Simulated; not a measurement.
# TbZr3H: what a guessed cell relaxes into, part 3 of 3

The task: take a trial cell of TbZr3H to zero force and stress.

DFT PBE, scalar-relativistic, plane waves, PAW; 4f electrons in the core of a trivalent norm-conserving potential.

## 4. Spin check on a coarse mesh

The input, input.yaml:

```yaml
crystal:
  lattice:
    - [4.6415996133, 0.0, 0.0]
    - [0.0, 4.6415996133, 0.0]
    - [0.0, 0.0, 4.6415996133]
  atoms:
    - { symbol: Tb, position: [0.5, 0.5, 0.5] }
    - { symbol: Zr, position: [0.5, 0.0, 0.0], spin: 1.0 }
    - { symbol: Zr, position: [0.0, 0.5, 0.0], spin: 1.0 }
    - { symbol: Zr, position: [0.0, 0.0, 0.5], spin: 1.0 }
    - { symbol: H, position: [0.0, 0.0, 0.0] }
basis:
  ecutwfc: 690
kpoints:
  mp_grid: { grid: [4, 4, 4] }
hamiltonian:
  xc: pbe
  pseudopotentials:
    kind: paw
    paw: { Tb: "pseudopotentials/pbe/nc/lanthanide_3plus/Tb.nc.paw" }
scf:
  occupations: { method: gaussian, width: 0.1 }
  lower_state_search: "off"
output:
  forces: true
  stress: true
  eigenvalues: true
  populations: true
magnetization:
  spin_polarized: true
```

Launch:

```
$ dft run input.yaml --threads 1 --pin off --max-ram 2560MiB --backend cpu --events-out ev --progress --plain --runs-dir out
```

Output, cut to the lines that bear on the results:

```text
[...]
SCF converged after 14 iterations
Magnetization: 0.0000 μB (24.0000 up, 24.0000 down)
Absolute magnetization: 0.0000 μB (∫|ρ↑−ρ↓|, with the PAW one-centre terms)
Spin contamination: 0.0000 ħ² per cell (⟨S²⟩ above its minimum at these occupations)
[...]
        0.000000       0.033326       0.000000
        0.000000       0.000000       0.033326
  P = ⅓ Tr σ = 0.0333 GPa (0.333 kbar)
--- Band table (eV; the first three rows and the last of 20) ---
[...]
--- Löwdin populations: 5 sites ---
  site symbol       q [e]    m [muB]
     0     Tb     11.2083    -0.0000
     1     Zr     11.8167     0.0000
     2     Zr     11.8167     0.0000
     3     Zr     11.8167     0.0000
     4      H      1.1418    -0.0000
  spilling = 0.004160 (of n_electrons = 48.000000)
```

It took 14 s on 1 thread of Arm Neoverse V1, shared host; peak memory 0.45 GiB.

Per atom:

| atom | Löwdin electrons |
| --- | --- |
| Tb1 | 11.21 |
| Zr2 | 11.82 |
| Zr3 | 11.82 |
| Zr4 | 11.82 |
| H5 | 1.14 |

The Löwdin counts miss 0.20 of the 48 electrons, which the atomic orbitals do not span, so they are no charges.

The same cell is solved with trial moments on Zr. The largest site moment that stays is 0.00 μB and the cell's total 0.00 μB. The workflow keeps spin only above 0.25 μB on a site, so the next run goes without spin.

## 5. Relaxation on the finer mesh

The end of the coarse run is made exact in the group found at a tolerance of 0.06 Å and reduced to its primitive cell.

The input, input.yaml:

```yaml
crystal:
  lattice:
    - [4.6415996133, 0.0, 0.0]
    - [0.0, 4.6415996133, 0.0]
    - [0.0, 0.0, 4.6415996133]
  atoms:
    - { symbol: Tb, position: [0.5, 0.5, 0.5] }
    - { symbol: Zr, position: [0.5, 0.0, 0.0] }
    - { symbol: Zr, position: [0.0, 0.5, 0.0] }
    - { symbol: Zr, position: [0.0, 0.0, 0.5] }
    - { symbol: H, position: [0.0, 0.0, 0.0] }
basis:
  ecutwfc: 690
kpoints:
  mp_grid: { grid: [8, 8, 8] }
hamiltonian:
  xc: pbe
  pseudopotentials:
    kind: paw
    paw: { Tb: "pseudopotentials/pbe/nc/lanthanide_3plus/Tb.nc.paw" }
scf:
  occupations: { method: gaussian, width: 0.1 }
output:
  forces: true
  stress: true
  eigenvalues: true
relax:
  adjacent_minimum: "off"
  f_tol: 0.01
  max_steps: 80
  cell: { stress_tol: 0.05 }
```

Launch:

```
$ dft run input.yaml --threads 1 --pin off --max-ram 2560MiB --backend cpu --events-out ev --progress --plain --runs-dir out
```

Output:

```text
Warning: RAYON_NUM_THREADS=1 ignored (pool sized by the plan → 1); use --threads N
Tb: read from a norm-conserving record beside PAW files; such a site has no one-centre terms, and under a hybrid no exact exchange with its core (scaled_semilocal), whatever hamiltonian.pseudopotentials.frozen_core_exchange says
[... 10 set-up lines as earlier in the session ...]
Crystal: 5 atoms, lattice volume = 100.001 Å³
Basis set: ecut = 690 eV, 4067 PW (Γ), exchange–correlation on 80×80×80 points (8 copies of the dense FFT grid, shifted against one another)
Bands: 29, of which v1, the nominal top of the filled ones, is band 24 counted from 1 (23 counted from 0)
[... 1 set-up line as earlier in the session ...]
Space group: Pm-3m (ITA 221), of the structure as read, at distance tolerance 4.6e-5 Å
k-points: 35 of 512
[... 9 set-up lines as earlier in the session ...]
SCF iter   1: F=—  HF=-13728.352719 eV  |F-HF|=—  |Δ(HF+E_count)|=         —  Δρ=2.89e-2  dr2=9.11e-1  ethr=3.10e-3  ⟨swp⟩=4.6  Hψ=3935  notcnv=0
preconditioner: auto → Kerker (q_TF=auto, 2.414 Å⁻¹)  [metal: Δε(μ)=0.070 eV  Ē_g=3.067 eV  σ=0.100 eV  W_gap=0.36  n_scr=26 (ndim 8)  ℏωp=14.9 eV  f_vac=0.000  D(μ)=6.48/eV (n_scr^D=80)]
SCF iter   2: F=—  HF=-13728.132858 eV  |F-HF|=—  |Δ(HF+E_count)|=   2.20e-1  Δρ=1.64e-2  dr2=3.05e-1  ethr=1.90e-3  ⟨swp⟩=2.0  Hψ=1684  notcnv=0  defer=11
SCF iter   3: F=—  HF=-13728.039007 eV  |F-HF|=—  |Δ(HF+E_count)|=   9.39e-2  Δρ=2.69e-3  dr2=5.98e-3  ethr=6.36e-4  ⟨swp⟩=3.7  Hψ=2148  notcnv=0  defer=15
SCF iter   4: F=—  HF=-13728.039065 eV  |F-HF|=—  |Δ(HF+E_count)|=   5.81e-5  Δρ=4.25e-4  dr2=2.18e-4  ethr=1.24e-5  ⟨swp⟩=2.5  Hψ=1707  notcnv=0  defer=13
SCF iter   5: F=—  HF=-13728.039051 eV  |F-HF|=—  |Δ(HF+E_count)|=   1.38e-5  Δρ=7.70e-5  dr2=6.70e-6  ethr=4.54e-7  ⟨swp⟩=2.0  Hψ=1813  notcnv=0  defer=13
SCF iter   6: F=—  HF=-13728.039034 eV  |F-HF|=—  |Δ(HF+E_count)|=   1.72e-5  Δρ=1.90e-5  dr2=5.07e-7  ethr=1.40e-8  ⟨swp⟩=2.4  Hψ=1397  notcnv=0  defer=13
SCF iter   7: F=-13728.039034 eV  HF=-13728.039034 eV  |F-HF|=1.55e-9  |Δ(HF+E_count)|=   8.41e-8  Δρ=3.53e-6  dr2=1.00e-8  ethr=2.08e-10  ⟨swp⟩=7.9  Hψ=4787  notcnv=0
SCF 1 converged in 7 iterations: F = -13728.039034 eV  dr2 = 1.00e-8
relax step   1: F+E_penalty+E_count = -13728.03903364 eV  Δ(F+E_penalty+E_count) = +0.000e0 eV  max|allowed force component| = 1.420e-29 eV/Å  Δτ_max = 0.0000 Å  P = -0.324 GPa  Ω = 100.001 Å³  (7 SCF iters, dr2 threshold 1.00e-7 eV, accepted)
Crystal: 5 atoms, lattice volume = 99.007 Å³
[... 2 set-up lines as earlier in the session ...]
iter 1 solved again at ethr=2.12e-7 eV; its pass at ethr=3.10e-3 eV (dr2=1.02e-4 eV) is discarded
SCF iter   1: F=—  HF=-13728.038592 eV  |F-HF|=—  |Δ(HF+E_count)|=         —  Δρ=3.58e-4  dr2=9.23e-5  ethr=2.12e-7  ⟨swp⟩=3.0  Hψ=6211  notcnv=0
preconditioner: auto → Kerker (q_TF=auto, 2.418 Å⁻¹)  [metal: Δε(μ)=0.064 eV  Ē_g=2.973 eV  σ=0.100 eV  W_gap=0.34  n_scr=26 (ndim 8)  ℏωp=14.9 eV  f_vac=0.000  D(μ)=5.53/eV (n_scr^D=56)]
SCF iter   2: F=—  HF=-13728.038559 eV  |F-HF|=—  |Δ(HF+E_count)|=   3.30e-5  Δρ=1.89e-4  dr2=2.62e-5  ethr=1.92e-7  ⟨swp⟩=2.0  Hψ=1050  notcnv=0
SCF iter   3: F=-13728.038555 eV  HF=-13728.038555 eV  |F-HF|=1.89e-8  |Δ(HF+E_count)|=   3.91e-6  Δρ=1.95e-5  dr2=2.31e-7  ethr=5.48e-10  ⟨swp⟩=5.1  Hψ=5739  notcnv=0
SCF 2 converged in 3 iterations: F = -13728.038555 eV  dr2 = 2.31e-7
relax step   2: F+E_penalty+E_count = -13728.03855515 eV  Δ(F+E_penalty+E_count) = +4.785e-4 eV  max|allowed force component| = 2.708e-30 eV/Å  Δτ_max = 0.0000 Å  P = +0.492 GPa  Ω = 99.007 Å³  energy of the carried Pulay correction = +2.244e-5 eV  (3 SCF iters, dr2 threshold 2.63e-7 eV, rejected (line search))
Crystal: 5 atoms, lattice volume = 99.604 Å³
iter 1 solved again at ethr=7.16e-8 eV; its pass at ethr=3.10e-3 eV (dr2=3.44e-5 eV) is discarded
SCF iter   1: F=—  HF=-13728.039473 eV  |F-HF|=—  |Δ(HF+E_count)|=         —  Δρ=2.15e-4  dr2=3.38e-5  ethr=7.16e-8  ⟨swp⟩=3.0  Hψ=6182  notcnv=0
preconditioner: auto → Kerker (q_TF=auto, 2.416 Å⁻¹)  [metal: Δε(μ)=0.066 eV  Ē_g=2.957 eV  σ=0.100 eV  W_gap=0.35  n_scr=26 (ndim 8)  ℏωp=14.9 eV  f_vac=0.000  D(μ)=5.66/eV (n_scr^D=56)]
SCF iter   2: F=—  HF=-13728.039449 eV  |F-HF|=—  |Δ(HF+E_count)|=   2.42e-5  Δρ=1.11e-4  dr2=9.27e-6  ethr=7.05e-8  ⟨swp⟩=2.1  Hψ=1081  notcnv=0
SCF iter   3: F=—  HF=-13728.039448 eV  |F-HF|=—  |Δ(HF+E_count)|=   1.26e-6  Δρ=1.09e-5  dr2=8.79e-8  ethr=1.93e-8  ⟨swp⟩=3.1  Hψ=1959  notcnv=0
SCF iter   4: F=—  HF=-13728.039449 eV  |F-HF|=—  |Δ(HF+E_count)|=   1.34e-6  Δρ=2.24e-6  dr2=5.21e-9  ethr=1.83e-10  ⟨swp⟩=2.8  Hψ=1969  notcnv=0
SCF iter   5: F=—  HF=-13728.039449 eV  |F-HF|=—  |Δ(HF+E_count)|=  4.60e-10  Δρ=5.92e-7  dr2=2.64e-10  ethr=1.08e-11  ⟨swp⟩=3.0  Hψ=1950  notcnv=0
SCF iter   6: F=-13728.039449 eV  HF=-13728.039449 eV  |F-HF|=7.28e-12  |Δ(HF+E_count)|=  4.18e-11  Δρ=1.00e-7  dr2=9.03e-12  ethr=1.00e-12  ⟨swp⟩=4.9  Hψ=3888  notcnv=0
SCF 3 converged in 6 iterations: F = -13728.039449 eV  dr2 = 9.03e-12
relax step   3: F+E_penalty+E_count = -13728.03944893 eV  Δ(F+E_penalty+E_count) = -4.153e-4 eV  max|allowed force component| = 1.706e-29 eV/Å  Δτ_max = 0.0000 Å  P = -0.003 GPa  Ω = 99.604 Å³  energy of the carried Pulay correction = +8.936e-6 eV  (6 SCF iters, accepted)
[... 1 set-up line as earlier in the session ...]
iter 1 solved again at ethr=1.88e-8 eV; its pass at ethr=3.10e-3 eV (dr2=9.03e-6 eV) is discarded
SCF iter   1: F=—  HF=-13728.039456 eV  |F-HF|=—  |Δ(HF+E_count)|=         —  Δρ=1.59e-6  dr2=1.74e-10  ethr=1.88e-8  ⟨swp⟩=4.5  Hψ=7652  notcnv=0
eigensolver tolerance schedule: the retry pair's looser diagonalisation over-reported the residual by 52002.37 of it (diagonalisation noise at 0.46 of the residual, at the tolerance the schedule requests for it); recorded, not acted on — ethr = c·dr2/N_el stays at c = 1.0e-1
preconditioner: auto → Kerker (q_TF=auto, 2.416 Å⁻¹)  [metal: Δε(μ)=0.066 eV  Ē_g=2.958 eV  σ=0.100 eV  W_gap=0.35  n_scr=26 (ndim 8)  ℏωp=14.9 eV  f_vac=0.000  D(μ)=5.66/eV (n_scr^D=56)]
SCF iter   2: F=—  HF=-13728.039440 eV  |F-HF|=—  |Δ(HF+E_count)|=   1.64e-5  Δρ=8.34e-7  dr2=5.31e-11  ethr=1.00e-12  ⟨swp⟩=3.9  Hψ=2763  notcnv=0
SCF iter   3: F=-13728.039440 eV  HF=-13728.039440 eV  |F-HF|=1.27e-11  |Δ(HF+E_count)|=  2.49e-10  Δρ=1.76e-7  dr2=2.74e-12  ethr=1.00e-12  ⟨swp⟩=5.8  Hψ=3884  notcnv=0
SCF 4 converged in 3 iterations: F = -13728.039440 eV  dr2 = 2.74e-12
relax step   4: F+E_penalty+E_count = -13728.03943998 eV  Δ(F+E_penalty+E_count) = +8.953e-6 eV  max|allowed force component| = 1.268e-29 eV/Å  Δτ_max = 0.0000 Å  P = -0.003 GPa  Ω = 99.604 Å³  stress off target by 3.01e-3 GPa  SCF on the basis re-selected at this cell (its energy is not comparable with the rows above)  (3 SCF iters)
basis re-selected at this cell: Δ(F+E_penalty+E_count) = +8.953e-6 eV, ΔP = -0.000 GPa vs the last step (what re-selecting the basis moved, of the pressure what is left beyond the Pulay correction that the steps carried, after the strain that the cell walked since its last selection, with what the two solves' SCF thresholds leave and, on support functions, any second-order correction that the steps lacked; it is no measure of the basis error at this ecutwfc). This SCF's stress stands 3.01e-3 GPa from its target on what of the cell is left free (relax.cell.stress_tol is 5.00e-2 GPa) and its largest allowed force component is 1.27e-29 eV/Å (relax.f_tol is 1.00e-2 eV/Å): within both
SCF converged after 3 iterations
Free energy (F): -13728.039440 eV
Harris-Foulkes:  -13728.039440 eV  (|F-HF|=1.27e-11)
Internal energy: -13728.011131 eV  (E = F + TS)
E sigma→0 (E₀):  -13728.025285 eV
Entropy (-TS):   -0.028309 eV (-5.662 meV/atom)
Fermi energy:    13.358194 eV
--- Per-component energies (eV) ---
  E_band       = -389.713289
  E_kinetic    = 1295.166451
  E_local      = -2404.474605  (includes V_loc(G=0)·N_el)
  E_nonlocal   = 275.415559
  E_hartree    = 734.500856
  E_xc         = -787.724502
  E_vxc        = -782.414610  (∫ρ·V_xc dr)
  E_paw        = -8863.021783  (= ΣΔE_a)
  E_vpaw       = -242.407783  (= ΣTr[D̂ρ^β])
  E_aug_tail   = -0.000005  (compensation charges beyond the density's cutoff)
  E_ewald      = -3977.873102
  E_smearing   = -0.028309  (= −TS)
  E_closure    = 0.000000  (closes the sum)
  Σ components = -13728.039440   (vs F -13728.039440, Δ=0.00e0)
--- Forces (eV/Å), atoms counted from 1 ---
  atom   1  Tb    -0.00000000     0.00000000     0.00000000
  atom   2  Zr     0.00000000    -0.00000000    -0.00000000
  atom   3  Zr     0.00000000    -0.00000000    -0.00000000
  atom   4  Zr    -0.00000000     0.00000000    -0.00000000
  atom   5  H     -0.00000000    -0.00000000    -0.00000000
  max |Σ_I F_I| component: 1.02e-29 eV/Å
--- Stress (GPa, compression-positive) ---
       -0.003013       0.000000       0.000000
        0.000000      -0.003013      -0.000000
        0.000000      -0.000000      -0.003013
  P = ⅓ Tr σ = -0.0030 GPa (-0.030 kbar)
--- Band table (eV; the first three rows and the last of 35) ---
  k-point 0: bands = ["-35.4749", "-35.3644", "-35.3644", "-31.7294", "-13.7714", "-13.7714", "-13.7714", "-13.3919", "-13.3919", "-13.3919", "-13.2394", "-13.2394", "-13.2394", "-8.5263", "-8.5263", "-8.5263", "5.7161", "8.9111", "10.5812", "10.5812", "11.3066", "11.3066", "11.3066", "14.4248", "14.4248", "14.4248", "16.0588", "16.0588", "16.0588"]
  k-point 1: bands = ["-35.4711", "-35.3681", "-35.3644", "-31.7296", "-13.7593", "-13.7593", "-13.7528", "-13.3961", "-13.3961", "-13.3937", "-13.2612", "-13.2471", "-13.2471", "-8.5369", "-8.5295", "-8.5295", "5.8338", "9.0446", "10.6749", "10.7174", "11.3868", "11.4193", "11.4193", "14.2436", "14.5151", "14.5151", "15.6317", "15.6341", "15.6341"]
  k-point 2: bands = ["-35.4605", "-35.3783", "-35.3643", "-31.7300", "-13.7267", "-13.7267", "-13.6992", "-13.4108", "-13.4108", "-13.3980", "-13.3226", "-13.2645", "-13.2645", "-8.5624", "-8.5372", "-8.5372", "6.1434", "9.4023", "10.9012", "11.0940", "11.6221", "11.7510", "11.7510", "13.7822", "14.6395", "14.6395", "14.7862", "14.9301", "14.9301"]
  k-point 34: bands = ["-35.4000", "-35.4000", "-35.4000", "-31.7300", "-14.0139", "-13.7052", "-13.7052", "-13.7052", "-13.2786", "-13.2786", "-13.2147", "-13.2147", "-13.2147", "-8.5332", "-8.5332", "-8.5332", "8.6762", "10.3069", "10.3069", "10.3069", "10.7301", "13.9792", "13.9792", "13.9792", "13.9855", "13.9855", "13.9855", "14.6637", "14.6637"]
--- Relaxed structure (3 steps of the walk, 2 accepted, 1 SCFs on fresh bases) ---
  F+E_penalty+E_count = -13728.03943998 eV   max|allowed force component| = 1.268e-29 eV/Å   (the final SCF, on the basis selected at the relaxed cell)
  cell:  # Å, volume = 99.6038 Å³
    - [4.635451263604484, -4.012354050806741e-35, 3.209883240645393e-35]
    - [-4.012354050806741e-35, 4.635451263604484, 0.0]
    - [0.0, 0.0, 4.635451263604484]
  atoms:
    - { symbol: Tb, position: [0.5, 0.5, 0.5] }
    - { symbol: Zr, position: [0.5, -8.963784646471701e-48, -1.2578698916871396e-47] }
    - { symbol: Zr, position: [-1.6353979069876622e-47, 0.5, -3.8255226384026426e-87] }
    - { symbol: Zr, position: [-2.8932073857971656e-47, -3.4592697004096554e-48, 0.5] }
    - { symbol: H, position: [-1.2327579296005316e-46, 2.0441139138784316e-48, 6.289581273472099e-48] }
```

It took 49 s on 1 thread of Arm Neoverse V1, shared host; peak memory 0.48 GiB.

Relaxation path:

| step | energy from step 1 (eV/cell) | largest force component (eV/Å) | pressure (GPa) | volume (Å³) |
| --- | --- | --- | --- | --- |
| 1 | 0.0000 | 0.0000 | -0.32 | 100.00 |
| 2 | 0.0005 | 0.0000 | 0.49 | 99.01 |
| 3 | -0.0004 | 0.0000 | 0.00 | 99.60 |
| 4 | -0.0004 | 0.0000 | 0.00 | 99.60 |

Step 1 is the start. Step 4 repeats the geometry before it on a plane-wave basis chosen anew for that cell, so its energy need not be comparable with the rows above. Step 2 was tried and not accepted.

|  | before | after | change |
| --- | --- | --- | --- |
| a (Å) | 4.642 | 4.635 | -0.1 % |
| b (Å) | 4.642 | 4.635 | -0.1 % |
| c (Å) | 4.642 | 4.635 | -0.1 % |
| volume (Å³/atom) | 20.00 | 19.92 | -0.4 % |
| shortest distance (Å) | 2.321 | 2.318 | -0.1 % |
| space group (0.01 Å) | Pm-3m | Pm-3m | same |

Forces and stress were held to the start's 48 operations: a distortion of lower symmetry was not tested.

## 6. Outcome

This closing draws on all 3 parts. Changes of volume or cell count from the first structure of part 1.

| quantity | value |
| --- | --- |
| symmetry at the end (tolerance 0.05 Å) | space group Pm-3m (No. 221) |
| conventional cell | a = 4.635 Å, b = 4.635 Å, c = 4.635 Å, α = 90.00°, β = 90.00°, γ = 90.00° |
| volume | 19.92 Å³/atom |
| energy over the elements (uncorrected; H, N, O, F and Cl as molecules) | -0.04 eV/atom |
| gap on the mesh | none (metal) |

The space group Pm-3m (No. 221) is kept, and the volume per atom grows by 45.4 % from the first guess. The formation energy of this structure is too near zero to say whether it is bound against the elements. No finished test with a distortion of lower symmetry is shown, so the end may be a saddle point. The runs treat Tb without spin-orbit coupling. The lanthanide's 4f electrons sit in the core of its potential, so it is trivalent by construction and shows no f bands or moments. Other magnetic orders were not searched.

